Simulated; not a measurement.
# SiAu3: a trial structure relaxed, part 2 of 3

Where does SiAu3 go from the start given, TiAl3 (D0_22) type (I4/mmm, No. 139)?

DFT PBE, scalar-relativistic, plane waves, PAW. The steps go on from the part before.

## Step 3: Relaxing cell and atoms

Contents of input.yaml:

```yaml
crystal:
  lattice:
    - [-1.9970803999, 1.9970803999, 4.4610107635]
    - [1.9970803999, -1.9970803999, 4.4610107635]
    - [1.9970803999, 1.9970803999, -4.4610107635]
  atoms:
    - { symbol: Si, position: [0.0, 0.0, 0.0] }
    - { symbol: Au, position: [0.5, 0.5, 0.0] }
    - { symbol: Au, position: [0.25, 0.75, 0.5] }
    - { symbol: Au, position: [0.75, 0.25, 0.5] }
basis:
  ecutwfc: 420
kpoints:
  mp_grid: { grid: [16, 16, 16] }
hamiltonian:
  xc: pbe
scf:
  occupations: { method: gaussian, width: 0.1 }
output:
  forces: true
  stress: true
  eigenvalues: true
relax:
  adjacent_minimum: "off"
  f_tol: 0.01
  max_steps: 80
  cell: { stress_tol: 0.05 }
```

Command:

```
dft run input.yaml --threads 1 --pin off --max-ram 2560MiB --backend cpu --events-out ev --progress --plain --runs-dir out
```

Output:

```text
Warning: RAYON_NUM_THREADS=1 ignored (pool sized by the plan → 1); use --threads N
Engine: dft, aarch64-unknown-linux-gnu
Pseudopotentials: kind: paw
Pseudopotential: Si, paw, valence charge 4, recommended cutoff 420 eV (normal), Si.paw
Pseudopotential: Au, paw, valence charge 19, recommended cutoff 420 eV (normal), Au.paw
Functional definition: PBE
  parameter kappa = 0.804
  parameter beta = 0.06672455060314922
  exchange = pbe_x(kappa = kappa, mu = beta*pi^2/3)
  correlation = pbe_c(beta = beta)
Crystal: 4 atoms, lattice volume = 71.168 Å³
Basis set: ecut = 420 eV, 1371 PW (Γ), exchange–correlation on 72×72×72 points (8 copies of the dense FFT grid, shifted against one another)
Bands: 37, of which v1, the nominal top of the filled ones, is band 31 counted from 1 (30 counted from 0)
Symmetry: 16 space group operations
Space group: I4/mmm (ITA 139), of the structure as read, at distance tolerance 4.1e-5 Å
k-points: 349 of 4096
Non-local potential: Si, projectors of the file, l = 0: 2, l = 1: 2, l = 2: 2
Non-local potential: Au, projectors of the file, l = 0: 3, l = 1: 2, l = 2: 2, l = 3: 1
PAW form: soft (Blöchl's): semilocal exchange-correlation on the pseudo side does not see the compensation charge
PAW one-centre angular grid: Si, 110 points (default); XC on 64 Gauss nodes
PAW one-centre angular grid: Au, 590 points (default); XC on 64 Gauss nodes
Initial density: superposition of atomic densities (neutral atoms: chi_scale 0, normalization atom), corrected by the library's trained network
Initial wavefunctions: pseudopotential atomic-orbital guess
Functional: x = pbe(κ = 0.804, μ = 0.2195149727645171), c = pbe(β = 0.06672455060314922)
SCF iter   1: F=—  HF=-40083.146437 eV  |F-HF|=—  |Δ(HF+E_count)|=         —  Δρ=3.66e-3  dr2=1.14e-2  ethr=1.77e-3  ⟨swp⟩=6.1  Hψ=47121  notcnv=0  defer=1
preconditioner: auto → Kerker (q_TF=auto, 2.659 Å⁻¹)  [metal: Δε(μ)=0.003 eV  Ē_g=8.706 eV  σ=0.100 eV  W_gap=0.02  n_scr=30 (ndim 8)  ℏωp=26.8 eV  f_vac=0.000  D(μ)=1.62/eV (n_scr^D=10)]
SCF iter   2: F=—  HF=-40083.147516 eV  |F-HF|=—  |Δ(HF+E_count)|=   1.08e-3  Δρ=1.73e-3  dr2=2.01e-3  ethr=1.87e-5  ⟨swp⟩=2.2  Hψ=20122  notcnv=0  defer=2
SCF iter   3: F=—  HF=-40083.147450 eV  |F-HF|=—  |Δ(HF+E_count)|=   6.63e-5  Δρ=5.93e-4  dr2=2.61e-4  ethr=3.30e-6  ⟨swp⟩=1.7  Hψ=14589  notcnv=0  defer=2
SCF iter   4: F=—  HF=-40083.147438 eV  |F-HF|=—  |Δ(HF+E_count)|=   1.13e-5  Δρ=1.18e-4  dr2=7.76e-6  ethr=4.28e-7  ⟨swp⟩=2.5  Hψ=20528  notcnv=0  defer=2
SCF iter   5: F=—  HF=-40083.147434 eV  |F-HF|=—  |Δ(HF+E_count)|=   4.03e-6  Δρ=2.98e-5  dr2=8.32e-7  ethr=1.27e-8  ⟨swp⟩=2.2  Hψ=19537  notcnv=0  defer=2
SCF iter   6: F=-40083.147434 eV  HF=-40083.147434 eV  |F-HF|=3.03e-8  |Δ(HF+E_count)|=   6.81e-8  Δρ=7.80e-6  dr2=5.61e-8  ethr=1.64e-10  ⟨swp⟩=8.5  Hψ=52989  notcnv=0
SCF 1 converged in 6 iterations: F = -40083.147434 eV  dr2 = 5.61e-8
relax step   1: F+E_penalty+E_count = -40083.14743415 eV  Δ(F+E_penalty+E_count) = +0.000e0 eV  max|allowed force component| = 2.255e-17 eV/Å  Δτ_max = 0.0000 Å  P = -2.101 GPa  Ω = 71.168 Å³  (6 SCF iters, dr2 threshold 1.00e-7 eV, accepted)
Crystal: 4 atoms, lattice volume = 67.688 Å³
Basis set: ecut = 420 eV, 1347 PW (Γ), exchange–correlation on 72×72×72 points (8 copies of the dense FFT grid, shifted against one another)
Initial density: handed on by an earlier stage of this run
Initial wavefunctions: those handed on with the density
iter 1 solved again at ethr=5.88e-5 eV; its pass at ethr=3.10e-3 eV (dr2=3.59e-2 eV) is discarded
SCF iter   1: F=—  HF=-40083.195912 eV  |F-HF|=—  |Δ(HF+E_count)|=         —  Δρ=5.91e-3  dr2=3.48e-2  ethr=5.88e-5  ⟨swp⟩=2.4  Hψ=63971  notcnv=0
preconditioner: auto → Kerker (q_TF=auto, 2.681 Å⁻¹)  [metal: Δε(μ)=0.008 eV  Ē_g=9.013 eV  σ=0.100 eV  W_gap=0.05  n_scr=22 (ndim 8)  ℏωp=27.5 eV  f_vac=0.000  D(μ)=1.06/eV (n_scr^D=2)]
SCF iter   2: F=—  HF=-40083.189031 eV  |F-HF|=—  |Δ(HF+E_count)|=   6.88e-3  Δρ=2.93e-3  dr2=7.57e-3  ethr=5.71e-5  ⟨swp⟩=1.1  Hψ=13424  notcnv=0
SCF iter   3: F=—  HF=-40083.187201 eV  |F-HF|=—  |Δ(HF+E_count)|=   1.83e-3  Δρ=7.89e-4  dr2=5.13e-4  ethr=1.24e-5  ⟨swp⟩=2.0  Hψ=15091  notcnv=0
SCF iter   4: F=—  HF=-40083.187122 eV  |F-HF|=—  |Δ(HF+E_count)|=   7.87e-5  Δρ=1.98e-4  dr2=2.34e-5  ethr=8.41e-7  ⟨swp⟩=2.2  Hψ=17716  notcnv=0
SCF iter   5: F=—  HF=-40083.187116 eV  |F-HF|=—  |Δ(HF+E_count)|=   5.99e-6  Δρ=5.90e-5  dr2=2.69e-6  ethr=3.84e-8  ⟨swp⟩=2.0  Hψ=19548  notcnv=0
SCF iter   6: F=—  HF=-40083.187116 eV  |F-HF|=—  |Δ(HF+E_count)|=   2.62e-7  Δρ=2.50e-5  dr2=4.09e-7  ethr=6.56e-10  ⟨swp⟩=5.4  Hψ=51004  notcnv=0
SCF iter   7: F=-40083.187116 eV  HF=-40083.187116 eV  |F-HF|=5.65e-9  |Δ(HF+E_count)|=   8.07e-8  Δρ=4.72e-6  dr2=1.85e-8  ethr=6.56e-10  ⟨swp⟩=4.0  Hψ=41336  notcnv=0
SCF 2 converged in 7 iterations: F = -40083.187116 eV  dr2 = 1.85e-8
relax step   2: F+E_penalty+E_count = -40083.18711601 eV  Δ(F+E_penalty+E_count) = -3.968e-2 eV  max|allowed force component| = 2.602e-17 eV/Å  Δτ_max = 0.0000 Å  P = +3.948 GPa  Ω = 67.688 Å³  energy of the carried Pulay correction = +9.903e-4 eV  (7 SCF iters, dr2 threshold 4.00e-7 eV, accepted)
Crystal: 4 atoms, lattice volume = 69.094 Å³
Basis set: ecut = 420 eV, 1363 PW (Γ), exchange–correlation on 72×72×72 points (8 copies of the dense FFT grid, shifted against one another)
iter 1 solved again at ethr=9.69e-6 eV; its pass at ethr=3.10e-3 eV (dr2=5.91e-3 eV) is discarded
SCF iter   1: F=—  HF=-40083.220718 eV  |F-HF|=—  |Δ(HF+E_count)|=         —  Δρ=2.51e-3  dr2=7.19e-3  ethr=9.69e-6  ⟨swp⟩=1.0  Hψ=57982  notcnv=0
preconditioner: auto → Kerker (q_TF=auto, 2.672 Å⁻¹)  [metal: Δε(μ)=0.012 eV  Ē_g=8.942 eV  σ=0.100 eV  W_gap=0.07  n_scr=22 (ndim 8)  ℏωp=27.2 eV  f_vac=0.000  D(μ)=1.10/eV (n_scr^D=2)]
SCF iter   2: F=—  HF=-40083.219271 eV  |F-HF|=—  |Δ(HF+E_count)|=   1.45e-3  Δρ=1.24e-3  dr2=1.70e-3  ethr=9.69e-6  ⟨swp⟩=1.6  Hψ=14868  notcnv=0
SCF iter   3: F=—  HF=-40083.218858 eV  |F-HF|=—  |Δ(HF+E_count)|=   4.12e-4  Δρ=3.40e-4  dr2=1.23e-4  ethr=2.78e-6  ⟨swp⟩=2.0  Hψ=14459  notcnv=0
SCF iter   4: F=—  HF=-40083.218828 eV  |F-HF|=—  |Δ(HF+E_count)|=   3.08e-5  Δρ=7.97e-5  dr2=7.01e-6  ethr=2.01e-7  ⟨swp⟩=2.3  Hψ=19271  notcnv=0
SCF iter   5: F=—  HF=-40083.218826 eV  |F-HF|=—  |Δ(HF+E_count)|=   1.33e-6  Δρ=3.20e-5  dr2=9.20e-7  ethr=1.15e-8  ⟨swp⟩=2.0  Hψ=18412  notcnv=0
SCF iter   6: F=-40083.218826 eV  HF=-40083.218826 eV  |F-HF|=7.48e-8  |Δ(HF+E_count)|=   1.95e-7  Δρ=1.18e-5  dr2=1.26e-7  ethr=6.56e-10  ⟨swp⟩=5.0  Hψ=49109  notcnv=0
SCF 3 converged in 6 iterations: F = -40083.218826 eV  dr2 = 1.26e-7
relax step   3: F+E_penalty+E_count = -40083.21882601 eV  Δ(F+E_penalty+E_count) = -3.171e-2 eV  max|allowed force component| = 1.214e-17 eV/Å  Δτ_max = 0.0000 Å  P = +1.013 GPa  Ω = 69.094 Å³  energy of the carried Pulay correction = +5.406e-4 eV  (6 SCF iters, dr2 threshold 4.00e-7 eV, accepted)
Crystal: 4 atoms, lattice volume = 69.503 Å³
Basis set: ecut = 420 eV, 1361 PW (Γ), exchange–correlation on 72×72×72 points (8 copies of the dense FFT grid, shifted against one another)
iter 1 solved again at ethr=3.93e-6 eV; its pass at ethr=3.10e-3 eV (dr2=2.40e-3 eV) is discarded
SCF iter   1: F=—  HF=-40083.231485 eV  |F-HF|=—  |Δ(HF+E_count)|=         —  Δρ=2.28e-3  dr2=2.40e-3  ethr=3.93e-6  ⟨swp⟩=1.1  Hψ=69249  notcnv=0
preconditioner: auto → Kerker (q_TF=auto, 2.670 Å⁻¹)  [metal: Δε(μ)=0.017 eV  Ē_g=8.880 eV  σ=0.100 eV  W_gap=0.10  n_scr=22 (ndim 8)  ℏωp=27.1 eV  f_vac=0.000  D(μ)=1.28/eV (n_scr^D=10)]
SCF iter   2: F=—  HF=-40083.231062 eV  |F-HF|=—  |Δ(HF+E_count)|=   4.23e-4  Δρ=1.19e-3  dr2=5.29e-4  ethr=3.93e-6  ⟨swp⟩=1.6  Hψ=14079  notcnv=0
SCF iter   3: F=—  HF=-40083.230972 eV  |F-HF|=—  |Δ(HF+E_count)|=   9.07e-5  Δρ=2.99e-4  dr2=4.66e-5  ethr=8.67e-7  ⟨swp⟩=2.1  Hψ=22349  notcnv=0
SCF iter   4: F=—  HF=-40083.230968 eV  |F-HF|=—  |Δ(HF+E_count)|=   3.88e-6  Δρ=5.67e-5  dr2=3.32e-6  ethr=7.64e-8  ⟨swp⟩=2.6  Hψ=21845  notcnv=0
SCF iter   5: F=-40083.230967 eV  HF=-40083.230967 eV  |F-HF|=1.48e-7  |Δ(HF+E_count)|=   6.47e-7  Δρ=1.76e-5  dr2=2.79e-7  ethr=6.56e-10  ⟨swp⟩=5.8  Hψ=51310  notcnv=0
SCF 4 converged in 5 iterations: F = -40083.230967 eV  dr2 = 2.79e-7
relax step   4: F+E_penalty+E_count = -40083.23096704 eV  Δ(F+E_penalty+E_count) = -1.214e-2 eV  max|allowed force component| = 1.388e-17 eV/Å  Δτ_max = 0.0000 Å  P = +0.264 GPa  Ω = 69.503 Å³  energy of the carried Pulay correction = +3.801e-4 eV  (5 SCF iters, dr2 threshold 4.00e-7 eV, accepted)
Crystal: 4 atoms, lattice volume = 69.702 Å³
iter 1 solved again at ethr=1.54e-6 eV; its pass at ethr=3.10e-3 eV (dr2=9.40e-4 eV) is discarded
SCF iter   1: F=—  HF=-40083.233807 eV  |F-HF|=—  |Δ(HF+E_count)|=         —  Δρ=1.51e-3  dr2=9.60e-4  ethr=1.54e-6  ⟨swp⟩=2.0  Hψ=64341  notcnv=0
preconditioner: auto → Kerker (q_TF=auto, 2.668 Å⁻¹)  [metal: Δε(μ)=0.011 eV  Ē_g=8.857 eV  σ=0.100 eV  W_gap=0.06  n_scr=22 (ndim 8)  ℏωp=27.1 eV  f_vac=0.000  D(μ)=1.16/eV (n_scr^D=10)]
SCF iter   2: F=—  HF=-40083.233636 eV  |F-HF|=—  |Δ(HF+E_count)|=   1.71e-4  Δρ=8.02e-4  dr2=2.14e-4  ethr=1.54e-6  ⟨swp⟩=1.6  Hψ=14103  notcnv=0
SCF iter   3: F=—  HF=-40083.233605 eV  |F-HF|=—  |Δ(HF+E_count)|=   3.05e-5  Δρ=1.85e-4  dr2=1.50e-5  ethr=3.51e-7  ⟨swp⟩=2.4  Hψ=20786  notcnv=0
SCF iter   4: F=—  HF=-40083.233605 eV  |F-HF|=—  |Δ(HF+E_count)|=   5.57e-7  Δρ=3.22e-5  dr2=8.30e-7  ethr=2.46e-8  ⟨swp⟩=2.6  Hψ=20535  notcnv=0
SCF iter   5: F=-40083.233605 eV  HF=-40083.233605 eV  |F-HF|=4.03e-8  |Δ(HF+E_count)|=   8.29e-8  Δρ=9.42e-6  dr2=7.52e-8  ethr=6.56e-10  ⟨swp⟩=4.8  Hψ=47097  notcnv=0
SCF 5 converged in 5 iterations: F = -40083.233605 eV  dr2 = 7.52e-8
relax step   5: F+E_penalty+E_count = -40083.23360453 eV  Δ(F+E_penalty+E_count) = -2.637e-3 eV  max|allowed force component| = 1.735e-17 eV/Å  Δτ_max = 0.0000 Å  P = -0.025 GPa  Ω = 69.702 Å³  energy of the carried Pulay correction = +2.952e-4 eV  (5 SCF iters, dr2 threshold 4.00e-7 eV, accepted)
Crystal: 4 atoms, lattice volume = 69.695 Å³
iter 1 solved again at ethr=4.82e-7 eV; its pass at ethr=3.10e-3 eV (dr2=2.94e-4 eV) is discarded
SCF iter   1: F=—  HF=-40083.233688 eV  |F-HF|=—  |Δ(HF+E_count)|=         —  Δρ=3.67e-4  dr2=5.30e-5  ethr=4.82e-7  ⟨swp⟩=2.7  Hψ=57810  notcnv=0
preconditioner: auto → Kerker (q_TF=auto, 2.668 Å⁻¹)  [metal: Δε(μ)=0.010 eV  Ē_g=8.855 eV  σ=0.100 eV  W_gap=0.06  n_scr=22 (ndim 8)  ℏωp=27.1 eV  f_vac=0.000  D(μ)=1.11/eV (n_scr^D=2)]
SCF iter   2: F=—  HF=-40083.233681 eV  |F-HF|=—  |Δ(HF+E_count)|=   7.67e-6  Δρ=1.95e-4  dr2=1.20e-5  ethr=8.69e-8  ⟨swp⟩=2.2  Hψ=16675  notcnv=0
SCF iter   3: F=—  HF=-40083.233677 eV  |F-HF|=—  |Δ(HF+E_count)|=   3.17e-6  Δρ=5.01e-5  dr2=1.24e-6  ethr=1.96e-8  ⟨swp⟩=2.1  Hψ=21144  notcnv=0
SCF iter   4: F=—  HF=-40083.233677 eV  |F-HF|=—  |Δ(HF+E_count)|=   1.47e-7  Δρ=1.02e-5  dr2=9.02e-8  ethr=2.03e-9  ⟨swp⟩=2.2  Hψ=18957  notcnv=0
SCF iter   5: F=-40083.233677 eV  HF=-40083.233677 eV  |F-HF|=2.37e-9  |Δ(HF+E_count)|=   1.62e-8  Δρ=2.53e-6  dr2=4.91e-9  ethr=4.92e-11  ⟨swp⟩=4.3  Hψ=42413  notcnv=0
SCF 6 converged in 5 iterations: F = -40083.233677 eV  dr2 = 4.91e-9
relax step   6: F+E_penalty+E_count = -40083.23367727 eV  Δ(F+E_penalty+E_count) = -7.274e-5 eV  max|allowed force component| = 1.041e-17 eV/Å  Δτ_max = 0.0000 Å  P = +0.005 GPa  Ω = 69.695 Å³  energy of the carried Pulay correction = +2.909e-4 eV  (5 SCF iters, dr2 threshold 3.00e-8 eV, accepted)
Initial wavefunctions: pseudopotential atomic-orbital guess (no wavefunctions were taken with the density)
iter 1 solved again at ethr=5.60e-8 eV; its pass at ethr=3.10e-3 eV (dr2=3.42e-5 eV) is discarded
SCF iter   1: F=—  HF=-40083.233097 eV  |F-HF|=—  |Δ(HF+E_count)|=         —  Δρ=4.63e-4  dr2=6.14e-6  ethr=5.60e-8  ⟨swp⟩=3.0  Hψ=78665  notcnv=0
SCF iter   2: F=—  HF=-40083.233436 eV  |F-HF|=—  |Δ(HF+E_count)|=   3.39e-4  Δρ=2.36e-4  dr2=1.59e-6  ethr=1.01e-8  ⟨swp⟩=1.0  Hψ=12913  notcnv=0
SCF iter   3: F=—  HF=-40083.233553 eV  |F-HF|=—  |Δ(HF+E_count)|=   1.18e-4  Δρ=4.95e-6  dr2=6.31e-9  ethr=2.61e-9  ⟨swp⟩=2.2  Hψ=19052  notcnv=0
SCF iter   4: F=—  HF=-40083.233553 eV  |F-HF|=—  |Δ(HF+E_count)|=   6.88e-9  Δρ=1.28e-6  dr2=6.95e-10  ethr=1.03e-11  ⟨swp⟩=2.0  Hψ=23221  notcnv=0
SCF iter   5: F=—  HF=-40083.233553 eV  |F-HF|=—  |Δ(HF+E_count)|=  2.26e-10  Δρ=3.29e-7  dr2=8.43e-11  ethr=1.14e-12  ⟨swp⟩=2.9  Hψ=25882  notcnv=0
SCF iter   6: F=-40083.233553 eV  HF=-40083.233553 eV  |F-HF|=0.00e0  |Δ(HF+E_count)|=  7.28e-12  Δρ=1.05e-7  dr2=1.50e-11  ethr=1.00e-12  ⟨swp⟩=4.0  Hψ=41773  notcnv=0
SCF 7 converged in 6 iterations: F = -40083.233553 eV  dr2 = 1.50e-11
relax step   7: F+E_penalty+E_count = -40083.23355333 eV  Δ(F+E_penalty+E_count) = +1.239e-4 eV  max|allowed force component| = 6.939e-18 eV/Å  Δτ_max = 0.0000 Å  P = +0.000 GPa  Ω = 69.695 Å³  stress off target by 1.70e-2 GPa  SCF on the basis re-selected at this cell (its energy is not comparable with the rows above)  (6 SCF iters)
basis re-selected at this cell: Δ(F+E_penalty+E_count) = +1.239e-4 eV, ΔP = -0.005 GPa vs the last step (what re-selecting the basis moved, of the pressure what is left beyond the Pulay correction that the steps carried, after the strain that the cell walked since its last selection, with what the two solves' SCF thresholds leave and, on support functions, any second-order correction that the steps lacked; it is no measure of the basis error at this ecutwfc). This SCF's stress stands 1.70e-2 GPa from its target on what of the cell is left free (relax.cell.stress_tol is 5.00e-2 GPa) and its largest allowed force component is 6.94e-18 eV/Å (relax.f_tol is 1.00e-2 eV/Å): within both
SCF converged after 6 iterations
Free energy (F): -40083.233553 eV
Harris-Foulkes:  -40083.233553 eV  (|F-HF|=0.00e0)
Internal energy: -40083.228015 eV  (E = F + TS)
E sigma→0 (E₀):  -40083.230784 eV
Entropy (-TS):   -0.005538 eV (-1.385 meV/atom)
Fermi energy:    17.416046 eV
--- Per-component energies (eV) ---
  E_band       = -772.801619
  E_kinetic    = 1850.931604
  E_local      = -6426.856732  (includes V_loc(G=0)·N_el)
  E_nonlocal   = 246.333534
  E_hartree    = 2757.053355
  E_xc         = -738.894358
  E_vxc        = -872.000136  (∫ρ·V_xc dr)
  E_paw        = -29631.208379  (= ΣΔE_a)
  E_vpaw       = -1085.320935  (= ΣTr[D̂ρ^β])
  E_aug_tail   = 0.004329  (compensation charges beyond the density's cutoff)
  E_ewald      = -8140.591368
  E_smearing   = -0.005538  (= −TS)
  E_closure    = -0.000000  (closes the sum)
  Σ components = -40083.233553   (vs F -40083.233553, Δ=0.00e0)
--- Forces (eV/Å), atoms counted from 1 ---
  atom   1  Si    -0.00000000     0.00000000     0.00000000
  atom   2  Au    -0.00000000    -0.00000000     0.00000000
  atom   3  Au    -0.00000000     0.00000000     0.00000000
  atom   4  Au    -0.00000000    -0.00000000     0.00000000
  max |Σ_I F_I| component: 2.78e-17 eV/Å
--- Stress (GPa, compression-positive) ---
       -0.007873       0.000000       0.000000
        0.000000      -0.007873       0.000000
       -0.000000       0.000000       0.017049
  P = ⅓ Tr σ = 0.0004 GPa (0.004 kbar)
--- Band table (eV; the first three rows and the last of 349) ---
  k-point 0: bands = ["-88.3889", "-88.3513", "-88.3457", "-39.8919", "-39.8457", "-39.8457", "-39.8325", "-39.8325", "-39.8017", "-39.7549", "-39.7361", "-39.7361", "6.3229", "10.6144", "11.0169", "11.0877", "11.6060", "11.6060", "12.2404", "12.2404", "12.3485", "13.4093", "13.8039", "13.8232", "14.2548", "14.2548", "14.4600", "15.3389", "16.2099", "16.5785", "19.0790", "19.0790", "21.0353", "21.4833", "21.4833", "21.5730", "22.6403"]
  k-point 1: bands = ["-88.3888", "-88.3512", "-88.3458", "-39.8916", "-39.8481", "-39.8457", "-39.8324", "-39.8289", "-39.7995", "-39.7553", "-39.7398", "-39.7360", "6.3988", "10.6622", "11.0651", "11.0906", "11.5194", "11.6493", "12.2098", "12.2432", "12.3612", "13.4244", "13.7831", "13.8414", "14.0296", "14.2121", "14.4060", "15.2601", "16.4786", "16.5112", "18.9371", "19.3793", "20.4464", "21.0016", "21.0310", "22.6594", "22.8995"]
  k-point 2: bands = ["-88.3888", "-88.3509", "-88.3461", "-39.8911", "-39.8539", "-39.8458", "-39.8318", "-39.8186", "-39.7941", "-39.7564", "-39.7504", "-39.7357", "6.6221", "10.7438", "11.0288", "11.2049", "11.4371", "11.7766", "12.1087", "12.2550", "12.4001", "13.4618", "13.5760", "13.7343", "13.8737", "14.0418", "14.2577", "15.1000", "16.3009", "17.1931", "18.5240", "19.6921", "20.0639", "20.0873", "20.9774", "22.8249", "23.8963"]
  k-point 348: bands = ["-88.3881", "-88.3520", "-88.3457", "-39.8773", "-39.8773", "-39.8299", "-39.8186", "-39.8006", "-39.7925", "-39.7925", "-39.7445", "-39.7445", "7.9815", "9.3937", "10.5805", "11.1133", "11.1173", "11.1173", "11.4599", "12.9119", "13.0119", "13.4685", "13.4685", "13.8851", "14.4152", "14.7635", "14.7635", "14.8826", "15.3366", "15.8606", "15.8606", "18.6050", "21.0493", "21.8817", "24.3068", "24.3068", "27.3475"]
--- Relaxed structure (6 steps of the walk, 6 accepted, 1 SCFs on fresh bases) ---
  F+E_penalty+E_count = -40083.23355333 eV   max|allowed force component| = 6.939e-18 eV/Å   (the final SCF, on the basis selected at the relaxed cell)
  cell:  # Å, volume = 69.6946 Å³
    - [-2.071185475941847, 2.071185475941847, 4.061638185145636]
    - [2.071185475941847, -2.071185475941847, 4.061638185145636]
    - [2.071185475941847, 2.071185475941847, -4.061638185145636]
  atoms:
    - { symbol: Si, position: [1.664524210458793e-36, 1.7193659028396216e-34, 1.7629939584601675e-34] }
    - { symbol: Au, position: [0.49999999999999994, 0.49999999999999994, 2.743007079369897e-34] }
    - { symbol: Au, position: [0.24999999999999994, 0.75, 0.49999999999999994] }
    - { symbol: Au, position: [0.75, 0.24999999999999994, 0.49999999999999994] }
```

Run time: 4.7 min. Hardware: 1 thread of Arm Neoverse V2, shared host; peak memory 0.85 GiB.

The steps of the relaxation:

```
step  E - E(step 1) (eV/cell)  largest force component (eV/Å)  pressure (GPa)  volume (Å³)
   1                   0.0000                          0.0000           -2.10        71.17
   2                  -0.0397                          0.0000            3.95        67.69
   3                  -0.0714                          0.0000            1.01        69.09
   4                  -0.0835                          0.0000            0.26        69.50
   5                  -0.0862                          0.0000           -0.02        69.70
   6                  -0.0862                          0.0000            0.01        69.69
   7                  -0.0861                          0.0000            0.00        69.69
```

Step 1 is the start. Step 7 repeats the geometry before it on a plane-wave basis chosen anew for that cell, so its energy need not be comparable with the rows above.

Lengths and angles in the start's conventional setting:

|  | before | after | change |
| --- | --- | --- | --- |
| a (Å) | 3.994 | 4.142 | +3.7 % |
| b (Å) | 3.994 | 4.142 | +3.7 % |
| c (Å) | 8.922 | 8.123 | -9.0 % |
| volume (Å³/atom) | 17.79 | 17.42 | -2.1 % |
| shortest distance (Å) | 2.824 | 2.901 | +2.7 % |
| space group (0.01 Å) | I4/mmm | I4/mmm | same |

Forces and stress were held to the start's 16 operations: a distortion of lower symmetry was not tested.

(Part 2 of 3 ends here.)
